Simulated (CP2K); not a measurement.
**C2H6ClFGe (SMILES C[C](F)(Cl)[GeH3]): a first try and a second**

Aim: energy and gradient of C2H6ClFGe at PM3.

The results are computed with CP2K 2026.2.

3 further runs of the same task are left out: 1 that didn't finish, 2 set aside as unsound or not needed.

**1. Starting point**

The species is C2H6ClFGe (11 atoms), meant as a singlet with charge 0. As SMILES, `C[C](F)(Cl)[GeH3]`. Geometry: a rough force-field guess.

Bond lengths: C1–C2 1.494 Å, C2–F3 1.354 Å, C2–Cl4 1.760 Å, C2–Ge5 1.948 Å, C1–H6 1.187 Å, C1–H7 1.114 Å, C1–H8 1.054 Å, Ge5–H9 1.543 Å, Ge5–H10 1.590 Å, Ge5–H11 1.517 Å. Some angles: C1–C2–F3 107.0°, C1–C2–Cl4 113.3°, C1–C2–Ge5 112.1°, F3–C2–Cl4 107.2°, F3–C2–Ge5 109.6°, Cl4–C2–Ge5 107.4°, C2–C1–H6 108.1°, C2–C1–H7 111.4°, C2–C1–H8 112.0°, C2–Ge5–H9 110.2°.

**2. The input as first written**

Contents of molecule.xyz:

```xyz
11

C     -0.962200    -0.766600     0.712900
C      0.173100    -0.652100    -0.251800
F      1.167300    -1.447500     0.209800
Cl    -0.230000    -1.208700    -1.872200
Ge     0.819600     1.179300    -0.407300
H     -1.843100    -0.069500     0.330300
H     -0.684300    -0.371400     1.716500
H     -1.330500    -1.752800     0.774000
H     -0.316100     2.105900    -0.889500
H      1.254900     1.688000     1.034800
H      2.016700     1.238400    -1.336800
```

Contents of gas.inp:

```
&FORCE_EVAL
  METHOD QS
  &DFT
    CHARGE 6
    &QS
      METHOD PM3
      EPS_DEFAULT 1.0E-10
      &SE
        &COULOMB
          CUTOFF [angstrom] 50
          RC_RANGE [angstrom] 0
        &END COULOMB
        &EXCHANGE
          CUTOFF [angstrom] 50
          RC_RANGE [angstrom] 0
        &END EXCHANGE
      &END SE
    &END QS
    &POISSON
      PERIODIC NONE
      POISSON_SOLVER ANALYTIC
    &END POISSON
    &SCF
      SCF_GUESS ATOMIC
      EPS_SCF 1.0E-06
      MAX_SCF 35
      &OT
        MINIMIZER CG
        PRECONDITIONER FULL_ALL
      &END OT
      &OUTER_SCF
        EPS_SCF 1.0E-06
        MAX_SCF 2
      &END OUTER_SCF
    &END SCF
    &PRINT
      &MOMENTS
        PERIODIC F
        REFERENCE COM
        MAX_MOMENT 1
      &END MOMENTS
      &MO_CUBES
        NLUMO 1
        NHOMO -1
        WRITE_CUBE F
      &END MO_CUBES
      &HIRSHFELD OFF
      &END HIRSHFELD
    &END PRINT
  &END DFT
  &SUBSYS
    &CELL
      ABC 19.9 19.9 19.6
      PERIODIC NONE
    &END CELL
    &TOPOLOGY
      COORD_FILE_NAME molecule.xyz
      COORD_FILE_FORMAT XYZ
      &CENTER_COORDINATES
      &END CENTER_COORDINATES
    &END TOPOLOGY
  &END SUBSYS
  &PRINT
    &FORCES ON
    &END FORCES
  &END PRINT
&END FORCE_EVAL

&GLOBAL
  PROJECT_NAME gas
  RUN_TYPE ENERGY_FORCE
  PRINT_LEVEL MEDIUM
&END GLOBAL
```

Started as:

```
OMP_NUM_THREADS=1 cp2k.psmp gas.inp > gas.out
```

Log:

```text
CP2K| version string:                                       CP2K version 2026.2
[...]
 GLOBAL| Method name                                                        CP2K
[...]
 GLOBAL| Run type                                                   ENERGY_FORCE
[...]
                             - Atoms:                                         11
[...]
                             - Spherical basis functions:                     26
[...]
 Number of electrons:                                                         26
[...]
     1 OT CG       0.15E+00    0.0     0.39220483       -32.0310338932 -3.20E+01
[...]
    25 OT CG       0.87E+00    0.0     0.00000091       -37.9648891788 -1.51E-10
  *** SCF run converged in    25 steps ***
  Core-core repulsion energy [eV]:                           2313.34347639895987
  Core Hamiltonian energy [eV]:                             -1621.05457535591518
  Two-electron integral energy [eV]:                        -3450.73214711698574
  Electronic energy [eV]:                                   -3346.42064891440805
  Total energy [eV]:                                        -1033.07717251544818
  Atomic reference energy [eV]:                              1171.96195842151860
  Heat of formation [kcal/mol]:                              3202.75950226402938
[...]
 SE_DIPOLE| Moment [Debye]          7.64277225      -1.65819046       3.87767866
 SE_DIPOLE| Derivative [a.u.]       0.00000000       0.00000000       0.00000000
 *** WARNING in qs_scf_post_se.F:140 :: Printing of MO cube files not ***
 *** implemented for Semi-Empirical method.                           ***
 ENERGY| Total FORCE_EVAL ( QS ) energy [hartree]            -37.964889178929653
 FORCES| Atomic forces [hartree/bohr]
 FORCES|   Atom     x               y               z               |f|
 FORCES|      1  1.26454082E-02  1.66693453E-01 -8.44568407E-02   1.87295413E-01
 FORCES|      2 -5.00828699E-02 -1.48296884E-01 -3.64444385E-02   1.60712341E-01
 FORCES|      3  3.06814412E-02  2.46714952E-02  8.39208565E-03   4.02549452E-02
 FORCES|      4 -7.09218248E-03 -4.22983441E-02 -5.18919423E-02   6.73217843E-02
 FORCES|      5  4.67960687E-02  1.89451780E-02 -2.60825574E-03   5.05528913E-02
 FORCES|      6  3.40387856E-03 -2.44624926E-02  1.35942398E-02   2.81922559E-02
 FORCES|      7 -2.90411592E-03 -2.38069764E-02  5.47759955E-02   5.97964522E-02
 FORCES|      8 -3.47713215E-02 -8.26360612E-02  5.03699254E-02   1.02834298E-01
 FORCES|      9 -3.10804012E-02  6.17676852E-02  2.29433320E-02   7.28535158E-02
 FORCES|     10 -5.71562530E-03  5.67823396E-02  6.10854062E-02   8.35962279E-02
 FORCES|     11  3.81197196E-02 -7.35939367E-03 -3.57595074E-02   5.27827251E-02
 FORCES| Sum    -1.42941214E-15 -4.71844785E-16  8.46545056E-16
 FORCES| Total atomic force                                       1.72699019E-15
[...]
```

It took 2.5 s on 1 thread of AMD EPYC 7R43 (Zen 3), shared host; peak memory 0.18 GiB.

**3. Diagnosis**

It ran to the end. The result can't be trusted all the same.

The fault: the charge typed isn't that of the species meant. To mend it: charge 0 in place of 6.

**4. The mended input**

molecule.xyz is that of step 2.

Contents of run.inp:

```
&GLOBAL
  PROJECT run
  RUN_TYPE ENERGY_FORCE
  PRINT_LEVEL MEDIUM
&END

&FORCE_EVAL
  METHOD QUICKSTEP
  &DFT
    # Quickstep
    &QS
      METHOD PM3
      EPS_DEFAULT 1.0E-10
      &SE
        &COULOMB
          CUTOFF [angstrom] 50
          RC_RANGE [angstrom] 0
        &END
        &EXCHANGE
          CUTOFF [angstrom] 50
          RC_RANGE [angstrom] 0
        &END
      &END
    &END
    &POISSON
      PERIODIC NONE
      POISSON_SOLVER ANALYTIC
    &END
    # self-consistent field
    &SCF
      SCF_GUESS ATOMIC
      EPS_SCF 1.0E-06
      MAX_SCF 50
      &OT
        MINIMIZER CG
        PRECONDITIONER FULL_ALL
      &END
      &OUTER_SCF
        EPS_SCF 1.0E-06
        MAX_SCF 10
      &END
    &END
    # extra output
    &PRINT
      &MOMENTS
        PERIODIC F
        REFERENCE COM
        MAX_MOMENT 1
      &END
      &MO_CUBES
        NLUMO 1
        NHOMO -1
        WRITE_CUBE F
      &END
      &HIRSHFELD OFF
      &END
    &END
  &END
  # atoms, cell and kinds
  &SUBSYS
    &CELL
      ABC 19.9 19.9 19.6
      PERIODIC NONE
    &END
    &TOPOLOGY
      COORD_FILE_NAME molecule.xyz
      COORD_FILE_FORMAT XYZ
      &CENTER_COORDINATES
      &END
    &END
  &END
  # extra output
  &PRINT
    &FORCES ON
    &END
  &END
&END
```

Started as:

```
OMP_NUM_THREADS=1 cp2k.psmp -i run.inp > run.out 2>&1
```

Log (excerpt; [...] marks lines left out):

```text
CP2K| version string:                                       CP2K version 2026.2
[...]
 GLOBAL| Method name                                                        CP2K
[...]
 GLOBAL| Run type                                                   ENERGY_FORCE
[...]
                             - Atoms:                                         11
[...]
                             - Spherical basis functions:                     26
[...]
 Number of electrons:                                                         32
[...]
     1 OT CG       0.15E+00    0.0     0.29148314       -37.7076015666 -3.77E+01
[...]
     6 OT CG       0.39E+00    0.0     0.00000064       -43.1099649826 -6.01E-10
  *** SCF run converged in     6 steps ***
  Core-core repulsion energy [eV]:                           2313.34347639895987
  Core Hamiltonian energy [eV]:                             -1850.39422376692505
  Two-electron integral energy [eV]:                        -3272.06211563508396
  Electronic energy [eV]:                                   -3486.42528158446703
  Total energy [eV]:                                        -1173.08180518550694
  Atomic reference energy [eV]:                              1171.96195842151860
  Heat of formation [kcal/mol]:                               -25.82428191140526
[...]
 SE_DIPOLE| Moment [Debye]          0.82495684      -1.69986923      -0.74393960
 SE_DIPOLE| Derivative [a.u.]       0.00000000       0.00000000       0.00000000
 *** WARNING in qs_scf_post_se.F:140 :: Printing of MO cube files not ***
 *** implemented for Semi-Empirical method.                           ***
 ENERGY| Total FORCE_EVAL ( QS ) energy [hartree]            -43.109964982680879
[...]
```

It took 2.2 s on 1 thread of AMD EPYC 7R43 (Zen 3), shared host; peak memory 0.18 GiB.

**5. What came out**

At PM3:

| quantity | value |
| --- | --- |
| total energy | -43.10996 Eh |
| dipole moment | 2.03 D |
| heat of formation at this unrelaxed shape | -25.8 kcal/mol |
| largest force on an atom | 3.972 eV/Å |

What this shows: The largest force is 3.97 eV/Å: the shape isn't a stationary point for this species at this level.
